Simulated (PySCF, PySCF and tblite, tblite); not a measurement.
# 2-piperidone (C₅H₉NO): a path driven as ring inversion, and NMR exchange

Aim: the barrier and rate of ring inversion in 2-piperidone (C₅H₉NO) (`O=C1CCCCN1`), and what it does to NMR lines.

Computed with tblite 0.8.0 (tight binding) and PySCF 2.14.0 (DFT, with response routines of our own); each step states its level. Atoms count from 0 throughout.

### 1 The starting structure

16 atoms, charge 0, multiplicity 1; geometry from: force field or distance geometry start.

Bonds of the start (Å): C1–C2 1.50, C1–N6 1.37, C2–C3 1.52, C2–H7 1.10, C2–H8 1.10, C3–C4 1.52, C3–H10 1.11, C3–H9 1.09, C4–C5 1.52, C4–H11 1.10, C4–H12 1.10, C5–H13 1.10, C5–H14 1.09, C5–N6 1.44, N6–H15 1.01, O0–C1 1.23.

### 2 GFN2-xTB relaxation, start minimum

What the job is given:

```
{"job": {"xc": "GFN2-xTB", "basis": "xTB", "kind": "relax"}, "charge": 0, "multiplicity": 1}
O     -1.327300    -2.399000    -0.552500
C     -0.733800    -1.336500    -0.398300
C     -1.427100    -0.008900    -0.293400
C     -0.661400     1.047300     0.484400
C      0.782700     1.097400     0.022700
C      1.420100    -0.266800     0.193000
N      0.639900    -1.321600    -0.398700
H     -1.599400     0.350500    -1.317000
H     -2.408600    -0.164800     0.173900
H     -1.140300     2.019000     0.383500
H     -0.687500     0.788000     1.559200
H      0.807700     1.387900    -1.039900
H      1.336300     1.855500     0.589700
H      1.536400    -0.500700     1.258200
H      2.416700    -0.284800    -0.257300
H      1.038200    -2.253500    -0.419100
```

Started as:

```console
OMP_NUM_THREADS=1 python ens_run.py task.json out
```

The driver reads the study from task.json and runs its stages one after another.

The log of the run:

```text
step      E/eV     max force
  0    -606.95091    1.227
  1    -606.97781    0.982
  2    -606.98553    0.462
  3    -606.98910    0.202
  4    -606.99325    0.198
  5    -606.99816    0.217
  6    -606.99987    0.127
  7    -607.00193    0.155
  8    -607.00335    0.140
  9    -607.00457    0.102
 10    -607.00564    0.083
 11    -607.00709    0.097
 12    -607.00877    0.099
 13    -607.01015    0.099
 14    -607.01099    0.085
 15    -607.01164    0.077
 16    -607.01235    0.076
 17    -607.01323    0.089
 18    -607.01412    0.073
 19    -607.01487    0.062
 20    -607.01556    0.085
 21    -607.01630    0.085
 22    -607.01702    0.076
 23    -607.01758    0.055
 24    -607.01800    0.054
 25    -607.01834    0.054
 26    -607.01863    0.044
 27    -607.01885    0.028
 28    -607.01898    0.021
 29    -607.01905    0.018
 30    -607.01909    0.017
 31    -607.01913    0.016
 32    -607.01916    0.019
 33    -607.01919    0.018
 34    -607.01922    0.013
 35    -607.01924    0.009
 36    -607.01925    0.007
 37    -607.01925    0.006
 38    -607.01926    0.006
 39    -607.01927    0.005
 40    -607.01927    0.004
 41    -607.01927    0.004
 42    -607.01927    0.002
```

Relaxing gained 0.068 eV and moved the atoms by 0.09 Å on average (rms).

### 3 Relaxed scan, ring torsion 3 driven

What the job is given:

```
{"job": {"xc": "GFN2-xTB", "basis": "xTB", "coordinate": [["t", [3, 4, 5, 6], 1.0]], "kind": "drive"}, "charge": 0, "multiplicity": 1}
O     -1.331312    -2.348777    -0.730737
C     -0.738819    -1.331611    -0.430572
C     -1.441900     0.005373    -0.291917
C     -0.657199     1.026926     0.520970
C      0.771600     1.088415    -0.003993
C      1.437005    -0.262120     0.227764
N      0.601844    -1.336084    -0.261340
H     -1.601378     0.379019    -1.307667
H     -2.426213    -0.179908     0.140430
H     -1.135749     2.004998     0.447005
H     -0.646653     0.736392     1.573794
H      0.758122     1.314736    -1.071671
H      1.344057     1.865029     0.504213
H      1.624427    -0.398413     1.302995
H      2.401134    -0.308561    -0.288929
H      1.033437    -2.246470    -0.341754
```

The log of the run:

```text
point  coordinate     E/eV
  0     36.100     -606.99506
  1     21.800     -606.95205
  2      7.400     -606.91873
  3     -7.100     -606.90957
  4    -21.500     -606.92062
  5    -35.700     -606.93312
  6    -50.000     -606.93961
```

The highest point is number 3, 2.0 kcal/mol above the first.

### 4 Relaxed scan, ring torsion 1 driven

What the job is given:

```
{"job": {"xc": "GFN2-xTB", "basis": "xTB", "coordinate": [["t", [1, 2, 3, 4], 1.0]], "kind": "drive"}, "charge": 0, "multiplicity": 1}
O     -1.314425    -2.394101     0.301965
C     -0.693536    -1.406148    -0.026164
C     -1.317598    -0.104635    -0.485508
C     -0.753053     1.109705     0.266916
C      0.751160     0.971767     0.548371
C      1.360651    -0.133818    -0.316586
N      0.657485    -1.366769    -0.060704
H     -1.105657    -0.007927    -1.553385
H     -2.397802    -0.166820    -0.359262
H     -0.946938     2.004320    -0.327166
H     -1.288208     1.222853     1.210123
H      1.268986     1.912456     0.361189
H      0.908698     0.704586     1.594894
H      2.417470    -0.268546    -0.082283
H      1.276520     0.134747    -1.377297
H      1.159199    -2.178160     0.264495
```

The log of the run:

```text
point  coordinate     E/eV
  0     23.000     -606.93547
  1      8.500     -606.92423
  2     -6.200     -606.92787
  3    -20.900     -606.95652
  4    -35.400     -606.99744
  5    -49.500     -607.01880
```

The highest point is number 1, 0.3 kcal/mol above the first.

### 5 Nudged elastic band, leg 1

What the job is given:

```
{"job": {"xc": "GFN2-xTB", "basis": "xTB", "kind": "neb"}, "charge": 0, "multiplicity": 1}
O     -1.331312    -2.348777    -0.730737
C     -0.738819    -1.331611    -0.430572
C     -1.441900     0.005373    -0.291917
C     -0.657199     1.026926     0.520970
C      0.771600     1.088415    -0.003993
C      1.437005    -0.262120     0.227764
N      0.601844    -1.336084    -0.261340
H     -1.601378     0.379019    -1.307667
H     -2.426213    -0.179908     0.140430
H     -1.135749     2.004998     0.447005
H     -0.646653     0.736392     1.573794
H      0.758122     1.314736    -1.071671
H      1.344057     1.865029     0.504213
H      1.624427    -0.398413     1.302995
H      2.401134    -0.308561    -0.288929
H      1.033437    -2.246470    -0.341754
```

The log of the run:

```text
image   E - E0 / eV
  0       0.0000
  1       0.0402
  2       0.0968
  3       0.1096
  4       0.0939
  5       0.0844
  6       0.0761
```

The highest point is number 3, 2.5 kcal/mol above the first.

### 6 Saddle search, leg 1

What the job is given:

```
{"job": {"xc": "GFN2-xTB", "basis": "xTB", "kind": "saddle"}, "charge": 0, "multiplicity": 1}
O     -1.421276    -2.403168    -0.259319
C     -0.775464    -1.377103    -0.236449
C     -1.342513     0.000049    -0.506146
C     -0.735332     0.977240     0.495322
C      0.762767     1.120267     0.237697
C      1.425759    -0.238137    -0.073007
N      0.531715    -1.358778     0.111193
H     -1.091721     0.297464    -1.527076
H     -2.427760    -0.049156    -0.419813
H     -1.215059     1.954048     0.419179
H     -0.905443     0.598012     1.504824
H      0.917149     1.789699    -0.610089
H      1.237786     1.575895     1.106980
H      2.286489    -0.393844     0.582016
H      1.797067    -0.233250    -1.108003
H      0.955836    -2.259239     0.282693
```

The log of the run:

```text
step      E/eV     max force
  0    -606.90970   0.0137
  1    -606.90952   0.0162
  2    -606.90953   0.0010
lowest wavenumbers (cm-1): -103.3 135.1 240.5 391.6 428.7 489.8
```

Point group C1; 1 imaginary mode, 103i cm⁻¹, carried by C5, C4, H14, H13. Steps downhill from it reached both ends.

### 7 Nudged elastic band, leg 2

What the job is given:

```
{"job": {"xc": "GFN2-xTB", "basis": "xTB", "kind": "neb"}, "charge": 0, "multiplicity": 1}
O     -1.314425    -2.394101     0.301965
C     -0.693536    -1.406148    -0.026164
C     -1.317598    -0.104635    -0.485508
C     -0.753053     1.109705     0.266916
C      0.751160     0.971767     0.548371
C      1.360651    -0.133818    -0.316586
N      0.657485    -1.366769    -0.060704
H     -1.105657    -0.007927    -1.553385
H     -2.397802    -0.166820    -0.359262
H     -0.946938     2.004320    -0.327166
H     -1.288208     1.222853     1.210123
H      1.268986     1.912456     0.361189
H      0.908698     0.704586     1.594894
H      2.417470    -0.268546    -0.082283
H      1.276520     0.134747    -1.377297
H      1.159199    -2.178160     0.264495
```

The log of the run:

```text
image   E - E0 / eV
  0       0.0000
  1       0.0088
  2       0.0213
  3       0.0124
  4      -0.0212
  5      -0.0591
  6      -0.0761
```

The highest point is number 2, 0.5 kcal/mol above the first.

### 8 Saddle search, leg 2

What the job is given:

```
{"job": {"xc": "GFN2-xTB", "basis": "xTB", "kind": "saddle"}, "charge": 0, "multiplicity": 1}
O     -1.204444    -2.479102     0.161419
C     -0.644381    -1.424262    -0.057176
C     -1.394441    -0.133045    -0.329822
C     -0.699063     1.168245     0.113195
C      0.715608     0.925240     0.634710
C      1.406371    -0.091021    -0.270180
N      0.699736    -1.344321    -0.158672
H     -1.544379    -0.114554    -1.412296
H     -2.381085    -0.229150     0.124717
H     -0.655135     1.854662    -0.735319
H     -1.287304     1.653957     0.891655
H      1.276813     1.859695     0.661923
H      0.673074     0.520925     1.648062
H      2.450096    -0.242117     0.012758
H      1.379077     0.270467    -1.306571
H      1.209457    -2.195619     0.021597
```

The log of the run:

```text
step      E/eV     max force
  0    -606.92185   0.0577
  1    -606.92299   0.0375
  2    -606.92308   0.0032
lowest wavenumbers (cm-1): -97.7 128.3 290.8 421.8 429.6 458.2
```

Point group C1; 1 imaginary mode, 98i cm⁻¹, carried by C2, H7, H8, C3. Steps downhill from it reached both ends.

### 9 Shieldings, start: PBE0/pcSseg-1

What the job is given:

```
{"job": {"kind": "nmr", "xc": "PBE0", "basis": "pcSseg-1", "pop": false}, "charge": 0, "multiplicity": 1}
O     -1.331312    -2.348777    -0.730737
C     -0.738819    -1.331611    -0.430572
C     -1.441900     0.005373    -0.291917
C     -0.657199     1.026926     0.520970
C      0.771600     1.088415    -0.003993
C      1.437005    -0.262120     0.227764
N      0.601844    -1.336084    -0.261340
H     -1.601378     0.379019    -1.307667
H     -2.426213    -0.179908     0.140430
H     -1.135749     2.004998     0.447005
H     -0.646653     0.736392     1.573794
H      0.758122     1.314736    -1.071671
H      1.344057     1.865029     0.504213
H      1.624427    -0.398413     1.302995
H      2.401134    -0.308561    -0.288929
H      1.033437    -2.246470    -0.341754
```

The log of the run:

```text
coarse grid: 13160 points
cycle   1  E = -325.3421185974  dE =  1.134e+00  |g| = 8.415e-01  |ddm| = 3.518e+00
cycle   2  E = -324.8850704749  dE =  4.570e-01  |g| = 1.734e+00  |ddm| = 2.572e+00
cycle   3  E = -325.4771610657  dE = -5.921e-01  |g| = 2.095e-01  |ddm| = 1.988e+00
cycle   4  E = -325.4859465314  dE = -8.785e-03  |g| = 7.958e-02  |ddm| = 2.138e-01
cycle   5  E = -325.4872610742  dE = -1.315e-03  |g| = 1.546e-02  |ddm| = 6.121e-02
cycle   6  E = -325.4873064771  dE = -4.540e-05  |g| = 6.393e-03  |ddm| = 1.533e-02
cycle   7  E = -325.4873149729  dE = -8.496e-06  |g| = 1.084e-03  |ddm| = 5.177e-03
final grid: 126592 points
cycle   8  E = -325.5377312516  dE = -2.041e-05  |g| = 1.388e-02  |ddm| = 2.865e-02
cycle   9  E = -325.5376293490  dE =  1.019e-04  |g| = 2.686e-02  |ddm| = 3.071e-02
cycle  10  E = -325.5377696679  dE = -1.403e-04  |g| = 2.502e-03  |ddm| = 2.155e-02
cycle  11  E = -325.5377710196  dE = -1.352e-06  |g| = 2.177e-04  |ddm| = 1.965e-03
cycle  12  E = -325.5377710293  dE = -9.690e-09  |g| = 6.177e-05  |ddm| = 2.851e-04
cycle  13  E = -325.5377710299  dE = -6.049e-10  |g| = 3.400e-05  |ddm| = 7.667e-05
cycle  14  E = -325.5377710301  dE = -2.259e-10  |g| = 5.663e-06  |ddm| = 2.633e-05
converged SCF energy = -325.5377710301

GIAO shielding tensors (ppm)
atom      isotropic    diamagn.    paramagn.     s11        s22        s33       span
  0 O      -92.006     397.253    -489.259   -366.325   -206.199    296.506    662.831
  1 C       17.438     243.711    -226.273    -72.870     22.836    102.348    175.219
  2 C      152.005     249.500     -97.495    138.500    152.827    164.688     26.188
  3 C      161.227     248.373     -87.145    154.632    159.138    169.912     15.280
  4 C      160.014     247.663     -87.650    153.442    160.085    166.514     13.072
  5 C      141.043     244.121    -103.078    130.744    135.881    156.504     25.760
  6 N      137.789     327.069    -189.280     44.668    150.320    218.378    173.710
  7 H       29.481      29.701      -0.220     26.103     27.992     34.348      8.246
  8 H       29.388      29.327       0.061     24.873     28.259     35.031     10.158
  9 H       29.828      29.925      -0.098     24.903     27.842     36.738     11.835
 10 H       30.208      30.951      -0.744     26.597     28.292     35.735      9.138
 11 H       30.133      30.710      -0.577     26.282     28.069     36.047      9.765
 12 H       29.988      29.704       0.285     25.779     27.534     36.651     10.872
 13 H       28.239      29.504      -1.265     23.584     26.900     34.232     10.648
 14 H       28.296      28.745      -0.449     23.417     27.037     34.434     11.017
 15 H       27.138      32.003      -4.865     21.344     25.788     34.281     12.937
```

Wall time 18 s (1 thread of Arm Neoverse V1, shared host); peak memory 0.76 GiB.

Key values: HOMO -6.98 eV, LUMO 0.74 eV; dipole 4.28 D.

(Part 1 of 2 ends here.)
